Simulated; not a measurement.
# VPtSe2: what a guessed cell relaxes into, part 3 of 3

Aim: relax a trial structure of VPtSe2 and see where it ends.

DFT PBE, scalar-relativistic, plane waves, PAW.

## 5. Final relaxation

The end of the coarse run is made exact in the group found at a tolerance of 0.06 Å and reduced to its primitive cell.

input.yaml reads:

```yaml
crystal:
  lattice:
    - [4.4361086612, 0.0, 0.0]
    - [0.0, 4.4361086612, 0.0]
    - [0.0, 0.0, 3.3734510236]
  atoms:
    - { symbol: V, position: [0.5, 0.5, 0.5], spin: 2.19 }
    - { symbol: Pt, position: [0.0, 0.0, 0.5] }
    - { symbol: Se, position: [0.0, 0.5, 0.0] }
    - { symbol: Se, position: [0.5, 0.0, 0.0] }
basis:
  ecutwfc: 420
kpoints:
  mp_grid: { grid: [10, 10, 14] }
hamiltonian:
  xc: pbe
scf:
  occupations: { method: gaussian, width: 0.1 }
output:
  forces: true
  stress: true
  eigenvalues: true
  populations: true
magnetization:
  spin_polarized: true
relax:
  adjacent_minimum: "off"
  f_tol: 0.01
  max_steps: 80
  cell: { stress_tol: 0.05 }
```

Run with:

```sh
$ dft run input.yaml --threads 1 --pin off --max-ram 2560MiB --backend cpu --events-out ev --progress --plain --runs-dir out
```

What it wrote:

```text
Warning: RAYON_NUM_THREADS=1 ignored (pool sized by the plan → 1); use --threads N
Engine: dft, x86_64-unknown-linux-gnu
Pseudopotentials: kind: paw
Pseudopotential: V, paw, valence charge 13, recommended cutoff 420 eV (normal), V.paw
Pseudopotential: Pt, paw, valence charge 18, recommended cutoff 420 eV (normal), Pt.paw
Pseudopotential: Se, paw, valence charge 16, recommended cutoff 420 eV (normal), Se.paw
Functional definition: PBE
  parameter kappa = 0.804
  parameter beta = 0.06672455060314922
  exchange = pbe_x(kappa = kappa, mu = beta*pi^2/3)
  correlation = pbe_c(beta = beta)
Crystal: 4 atoms, lattice volume = 66.386 Å³
Basis set: ecut = 420 eV, 1315 PW (Γ), exchange–correlation on 60×60×48 points (8 copies of the dense FFT grid, shifted against one another)
Bands: 40, of which v1, the nominal top of the filled ones, is band 32 counted from 1 (31 counted from 0)
Symmetry: 16 space group operations
Space group: P4/mmm (ITA 123), of the structure as read, at distance tolerance 4.0e-5 Å
Magnetic group: BNS 123.339 (UNI 999), of the structure as read, at distance tolerance 4.0e-5 Å
k-points: 168 of 1400
Non-local potential: V, projectors of the file, l = 0: 3, l = 1: 2, l = 2: 3, l = 3: 1
Non-local potential: Pt, projectors of the file, l = 0: 3, l = 1: 2, l = 2: 2, l = 3: 1
Non-local potential: Se, projectors of the file, l = 0: 2, l = 1: 2, l = 2: 3, l = 3: 1
PAW form: soft (Blöchl's): semilocal exchange-correlation on the pseudo side does not see the compensation charge
PAW one-centre angular grid: V, 590 points (default); XC on 64 Gauss nodes
PAW one-centre angular grid: Pt, 590 points (default); XC on 64 Gauss nodes
PAW one-centre angular grid: Se, 590 points (default); XC on 64 Gauss nodes
Initial density: superposition of atomic densities (chi_scale 0.1, normalization cell, long waves kept (reshape's long-wave potential 0.00 eV rms))
Starting moments: Σ|m| = 2.19 μB on 1 of 4 sites
Initial wavefunctions: pseudopotential atomic-orbital guess
Functional: x = pbe(κ = 0.804, μ = 0.2195149727645171), c = pbe(β = 0.06672455060314922)
SCF iter   1: F=—  HF=-26374.588424 eV  |F-HF|=—  |Δ(HF+E_count)|=         —  Δρ=7.35e-2 (↑7.35e-2 ↓6.16e-2)  dr2=2.51e1  dr2_m=8.00e-2  M=2.267 μB ∫|m|=2.501 μB  β_m=0.30  ethr=3.10e-3  ⟨swp⟩=4.6  Hψ=43093  notcnv=0
Mixer restart at iter 1: flushing history
preconditioner: auto → Kerker (q_TF=auto, 2.705 Å⁻¹)  [metal: Δε(μ)=0.001 eV  Ē_g=7.971 eV  σ=0.100 eV  W_gap=0.01  n_scr=18 (ndim 8)  ℏωp=23.7 eV  f_vac=0.000  D(μ)=4.45/eV (n_scr^D=46)]
spin=Collinear: Kerker preconditioning applied to the charge; magnetization (m = ρ↑ − ρ↓) channel mixes plain (no charge-response kernel on spin).
SCF iter   2: F=—  HF=-26374.208322 eV  |F-HF|=—  |Δ(HF+E_count)|=   3.80e-1  Δρ=2.92e-2 (↑2.92e-2 ↓2.52e-2)  dr2=4.96e0  dr2_m=1.18e-2  M=2.158 μB ∫|m|=2.467 μB  β_m=0.39  ethr=3.10e-3  ⟨swp⟩=2.1  Hψ=22076  notcnv=0  defer=782
SCF iter   3: F=—  HF=-26373.949764 eV  |F-HF|=—  |Δ(HF+E_count)|=   2.59e-1  Δρ=1.29e-2 (↑1.29e-2 ↓1.14e-2)  dr2=1.03e0  dr2_m=4.75e-3  M=2.087 μB ∫|m|=2.492 μB  β_m=0.66  ethr=3.10e-3  ⟨swp⟩=2.1  Hψ=18333  notcnv=0  defer=791
SCF iter   4: F=—  HF=-26373.604328 eV  |F-HF|=—  |Δ(HF+E_count)|=   3.45e-1  Δρ=1.07e-2 (↑1.07e-2 ↓7.07e-3)  dr2=2.29e-1  dr2_m=4.33e-3  M=1.980 μB ∫|m|=2.522 μB  β_m=0.83  ethr=1.64e-3  ⟨swp⟩=2.4  Hψ=19927  notcnv=0  defer=760
SCF iter   5: F=—  HF=-26373.705384 eV  |F-HF|=—  |Δ(HF+E_count)|=         —  Δρ=5.23e-3 (↑5.23e-3 ↓2.27e-3)  dr2=4.10e-2  dr2_m=3.70e-3  M=1.919 μB ∫|m|=2.440 μB  β_m=0.83  ethr=3.63e-4  ⟨swp⟩=2.5  Hψ=23953  notcnv=0  defer=760
Mixer restart at iter 5: flushing history
SCF iter   6: F=—  HF=-26373.703150 eV  |F-HF|=—  |Δ(HF+E_count)|=   2.23e-3  Δρ=2.12e-3 (↑2.12e-3 ↓1.24e-3)  dr2=5.04e-3  dr2_m=3.85e-4  M=1.938 μB ∫|m|=2.460 μB  β_m=0.72  ethr=6.51e-5  ⟨swp⟩=2.0  Hψ=24560  notcnv=0  defer=760
SCF iter   7: F=—  HF=-26373.701944 eV  |F-HF|=—  |Δ(HF+E_count)|=   1.21e-3  Δρ=5.19e-4 (↑5.19e-4 ↓4.21e-4)  dr2=5.46e-4  dr2_m=1.49e-5  M=1.929 μB ∫|m|=2.450 μB  β_m=0.86  ethr=8.01e-6  ⟨swp⟩=2.0  Hψ=25335  notcnv=0  defer=756
SCF iter   8: F=—  HF=-26373.702024 eV  |F-HF|=—  |Δ(HF+E_count)|=   7.95e-5  Δρ=7.41e-4 (↑7.41e-4 ↓1.83e-4)  dr2=5.24e-4  dr2_m=7.07e-5  M=1.934 μB ∫|m|=2.456 μB  β_m=0.79  ethr=8.67e-7  ⟨swp⟩=2.0  Hψ=23752  notcnv=0  defer=756
SCF iter   9: F=—  HF=-26373.702049 eV  |F-HF|=—  |Δ(HF+E_count)|=   2.52e-5  Δρ=2.03e-4 (↑2.03e-4 ↓1.13e-4)  dr2=1.29e-4  dr2_m=2.55e-6  M=1.932 μB ∫|m|=2.453 μB  β_m=0.90  ethr=8.31e-7  ⟨swp⟩=2.0  Hψ=18281  notcnv=0  defer=757
SCF iter  10: F=—  HF=-26373.702037 eV  |F-HF|=—  |Δ(HF+E_count)|=   1.21e-5  Δρ=6.95e-5 (↑6.95e-5 ↓5.12e-5)  dr2=1.03e-5  dr2_m=9.41e-7  M=1.930 μB ∫|m|=2.452 μB  β_m=0.95  ethr=2.05e-7  ⟨swp⟩=2.3  Hψ=19109  notcnv=0  defer=757
SCF iter  11: F=—  HF=-26373.702036 eV  |F-HF|=—  |Δ(HF+E_count)|=   1.24e-6  Δρ=7.72e-5 (↑7.72e-5 ↓1.94e-5)  dr2=5.81e-6  dr2_m=8.02e-7  M=1.929 μB ∫|m|=2.450 μB  β_m=0.81  ethr=1.63e-8  ⟨swp⟩=2.0  Hψ=21698  notcnv=0  defer=757
SCF iter  12: F=—  HF=-26373.702036 eV  |F-HF|=—  |Δ(HF+E_count)|=   1.31e-7  Δρ=6.33e-6 (↑5.36e-6 ↓6.33e-6)  dr2=1.42e-7  dr2_m=1.65e-9  M=1.929 μB ∫|m|=2.450 μB  β_m=0.91  ethr=9.22e-9  ⟨swp⟩=2.1  Hψ=19476  notcnv=0  defer=757
SCF iter  13: F=—  HF=-26373.702036 eV  |F-HF|=—  |Δ(HF+E_count)|=   5.96e-9  Δρ=4.45e-6 (↑4.45e-6 ↓1.90e-6)  dr2=3.49e-8  dr2_m=1.70e-9  M=1.929 μB ∫|m|=2.450 μB  β_m=0.95  ethr=2.25e-10  ⟨swp⟩=2.1  Hψ=22289  notcnv=0  defer=757
SCF iter  14: F=-26373.702036 eV  HF=-26373.702036 eV  |F-HF|=9.02e-10  |Δ(HF+E_count)|=   2.00e-9  Δρ=7.41e-7 (↑7.41e-7 ↓5.22e-7)  dr2=1.13e-9  dr2_m=4.91e-11  M=1.929 μB ∫|m|=2.450 μB  ethr=5.54e-11  ⟨swp⟩=7.1  Hψ=50476  notcnv=0
SCF 1 converged in 14 iterations: F = -26373.702036 eV  dr2 = 1.13e-9
relax step   1: F+E_penalty+E_count = -26373.70203593 eV  Δ(F+E_penalty+E_count) = +0.000e0 eV  max|allowed force component| = 4.240e-30 eV/Å  Δτ_max = 0.0000 Å  P = -0.223 GPa  Ω = 66.386 Å³  (14 SCF iters, dr2 threshold 1.00e-7 eV, accepted)
[... 16 lines left out ...]
relax step   2: F+E_penalty+E_count = -26373.70207495 eV  Δ(F+E_penalty+E_count) = -3.902e-5 eV  max|allowed force component| = 2.889e-28 eV/Å  Δτ_max = 0.0000 Å  P = +0.177 GPa  Ω = 66.164 Å³  energy of the carried Pulay correction = +3.865e-5 eV  (8 SCF iters, dr2 threshold 4.00e-7 eV, accepted)
[... 14 lines left out ...]
relax step   3: F+E_penalty+E_count = -26373.70267761 eV  Δ(F+E_penalty+E_count) = -6.027e-4 eV  max|allowed force component| = 9.861e-32 eV/Å  Δτ_max = 0.0000 Å  P = -0.007 GPa  Ω = 66.264 Å³  energy of the carried Pulay correction = +2.186e-5 eV  (8 SCF iters, dr2 threshold 4.00e-7 eV, accepted)
[... 10 lines left out ...]
relax step   4: F+E_penalty+E_count = -26373.70265415 eV  Δ(F+E_penalty+E_count) = +2.346e-5 eV  max|allowed force component| = 5.128e-30 eV/Å  Δτ_max = 0.0000 Å  P = -0.007 GPa  Ω = 66.264 Å³  stress off target by 8.78e-3 GPa  SCF on the basis re-selected at this cell (its energy is not comparable with the rows above)  (5 SCF iters)
basis re-selected at this cell: Δ(F+E_penalty+E_count) = +2.346e-5 eV, ΔP = +0.000 GPa vs the last step (what re-selecting the basis moved, of the pressure what is left beyond the Pulay correction that the steps carried, after the strain that the cell walked since its last selection, with what the two solves' SCF thresholds leave and, on support functions, any second-order correction that the steps lacked; it is no measure of the basis error at this ecutwfc). This SCF's stress stands 8.78e-3 GPa from its target on what of the cell is left free (relax.cell.stress_tol is 5.00e-2 GPa) and its largest allowed force component is 5.13e-30 eV/Å (relax.f_tol is 1.00e-2 eV/Å): within both
SCF converged after 5 iterations
Magnetization: 1.9286 μB (32.4643 up, 30.5357 down)
Absolute magnetization: 2.4323 μB (∫|ρ↑−ρ↓|, with the PAW one-centre terms)
Spin contamination: 0.1536 ħ² per cell (⟨S²⟩ above its minimum at these occupations)
Per-site moments (μB) at R_I (Å): [(1.9283039505940183, 1.1485378599039235), (-0.045180584216358836, 1.1485378599039235), (-0.08700609041403023, 1.1485378599039235), (-0.08700609041403003, 1.1485378599039235)]
Free energy (F): -26373.702654 eV
Harris-Foulkes:  -26373.702654 eV  (|F-HF|=0.00e0)
Internal energy: -26373.689466 eV  (E = F + TS)
E sigma→0 (E₀):  -26373.696060 eV
Entropy (-TS):   -0.013188 eV (-3.297 meV/atom)
Fermi energy:    16.558234 eV
--- Per-component energies (eV) ---
  E_band       = -944.251506
  E_kinetic    = 1210.387847
  E_local      = -6439.114965  (includes V_loc(G=0)·N_el)
  E_nonlocal   = -1028.098033
  E_hartree    = 3016.993953
  E_xc         = -600.276623
  E_vxc        = -664.188982  (∫ρ·V_xc dr)
  E_paw        = -14394.674138  (= ΣΔE_a)
  E_vpaw       = -57.224549  (= ΣTr[D̂ρ^β])
  E_aug_tail   = -0.000749  (compensation charges beyond the density's cutoff)
  E_ewald      = -8138.906758
  E_smearing   = -0.013188  (= −TS)
  E_closure    = -0.000000  (closes the sum)
  Σ components = -26373.702654   (vs F -26373.702654, Δ=0.00e0)
--- Forces (eV/Å), atoms counted from 1 ---
  atom   1  V      0.00000000    -0.00000000     0.00000000
  atom   2  Pt     0.00000000     0.00000000     0.00000000
  atom   3  Se    -0.00000000    -0.00000000     0.00000000
  atom   4  Se     0.00000000    -0.00000000     0.00000000
  max |Σ_I F_I| component: 9.47e-30 eV/Å
--- Stress (GPa, compression-positive) ---
       -0.005848       0.000000       0.000000
        0.000000      -0.005848       0.000000
        0.000000       0.000000      -0.008777
  P = ⅓ Tr σ = -0.0068 GPa (-0.068 kbar)
--- Band table (eV; the first three rows and the last of 336) ---
  k-point 0 ↑: bands = ["-81.8920", "-48.7365", "-36.1735", "-36.1735", "-36.0800", "-32.3551", "-32.3513", "-32.3354", "-32.3354", "-32.3043", "-32.2932", "-32.2343", "-32.2343", "-32.2289", "-32.2251", "-22.6083", "-22.6083", "-22.5682", "0.5386", "3.1402", "10.6155", "10.6155", "12.0481", "12.5580", "13.5005", "13.5005", "13.7572", "14.0803", "14.1666", "15.2827", "15.2827", "16.0141", "16.0141", "16.1401", "16.2033", "16.8052", "17.2631", "19.2549", "24.5815", "24.6000"]
[... 3 lines left out ...]
--- Relaxed structure (3 steps of the walk, 3 accepted, 1 SCFs on fresh bases) ---
  F+E_penalty+E_count = -26373.70265415 eV   max|allowed force component| = 5.128e-30 eV/Å   (the final SCF, on the basis selected at the relaxed cell)
  cell:  # Å, volume = 66.2639 Å³
    - [4.441600212413788, 0.0, 0.0]
    - [1.0550015038278653e-34, 4.441600212413788, 0.0]
    - [0.0, 0.0, 3.3589068805274023]
  atoms:
    - { symbol: V, position: [0.5, 0.5, 0.49999999999999994] }
    - { symbol: Pt, position: [-1.854882529755291e-38, 1.987374139023526e-39, 0.49999999999999994] }
    - { symbol: Se, position: [3.444781840973991e-38, 0.5, 0.0] }
    - { symbol: Se, position: [0.5, 1.987374139023526e-39, 0.0] }
--- Löwdin populations: 4 sites ---
  site symbol       q [e]    m [muB]
     0      V     12.4170     2.2119
     1     Pt     17.8184    -0.0619
     2     Se     16.1945    -0.1313
     3     Se     16.1945    -0.1313
  spilling = 0.005962 (of n_electrons = 63.000000)
```

It took 7.2 min on 1 thread of Intel Xeon at 2.50GHz (Skylake/Cascade Lake), shared host; peak memory 0.89 GiB.

Relaxation path:

| step | energy from step 1 (eV/cell) | largest force component (eV/Å) | pressure (GPa) | volume (Å³) |
| --- | --- | --- | --- | --- |
| 1 | 0.0000 | 0.0000 | -0.22 | 66.39 |
| 2 | 0.0000 | 0.0000 | 0.18 | 66.16 |
| 3 | -0.0006 | 0.0000 | -0.01 | 66.26 |
| 4 | -0.0006 | 0.0000 | -0.01 | 66.26 |

Step 1 is the start. Step 4 repeats the geometry before it on a plane-wave basis chosen anew for that cell, so its energy need not be comparable with the rows above.

|  | before | after | change |
| --- | --- | --- | --- |
| a (Å) | 4.436 | 4.442 | +0.1 % |
| b (Å) | 4.436 | 4.442 | +0.1 % |
| c (Å) | 3.373 | 3.359 | -0.4 % |
| volume (Å³/atom) | 16.60 | 16.57 | -0.2 % |
| shortest distance (Å) | 2.787 | 2.784 | -0.1 % |
| space group (0.01 Å) | P4/mmm | P4/mmm | same |

Forces and stress were held to the start's 16 operations: a distortion of lower symmetry was not tested.

Site by site:

| atom | moment in the atom's sphere (μB) | Löwdin electrons |
| --- | --- | --- |
| V1 | 1.93 | 12.42 |
| Pt2 | -0.05 | 17.82 |
| Se3 | -0.09 | 16.19 |
| Se4 | -0.09 | 16.19 |

The Löwdin counts miss 0.38 of the 63 electrons, which the atomic orbitals do not span, so they are no charges.

## 6. Results

What follows sums up all 3 parts. Changes of volume or cell count from the first structure of part 1.

| quantity | value |
| --- | --- |
| symmetry at the end (tolerance 0.05 Å) | space group P4/mmm (No. 123) |
| conventional cell | a = 4.442 Å, b = 4.442 Å, c = 3.359 Å, α = 90.00°, β = 90.00°, γ = 90.00° |
| volume | 16.57 Å³/atom |
| energy over the elements | -0.03 eV/atom |
| gap on the mesh | none (metal) |
| total moment | 1.93 μB/cell |

What this shows: The space group P4/mmm (No. 123) is kept, and the volume per atom shrinks by 26.0 % from the first guess. The formation energy of this structure is too near zero to say whether it is bound against the elements. No finished test with a distortion of lower symmetry is shown, so the end may be a saddle point. Spin-orbit coupling is left out for Pt. Other magnetic orders were not searched.
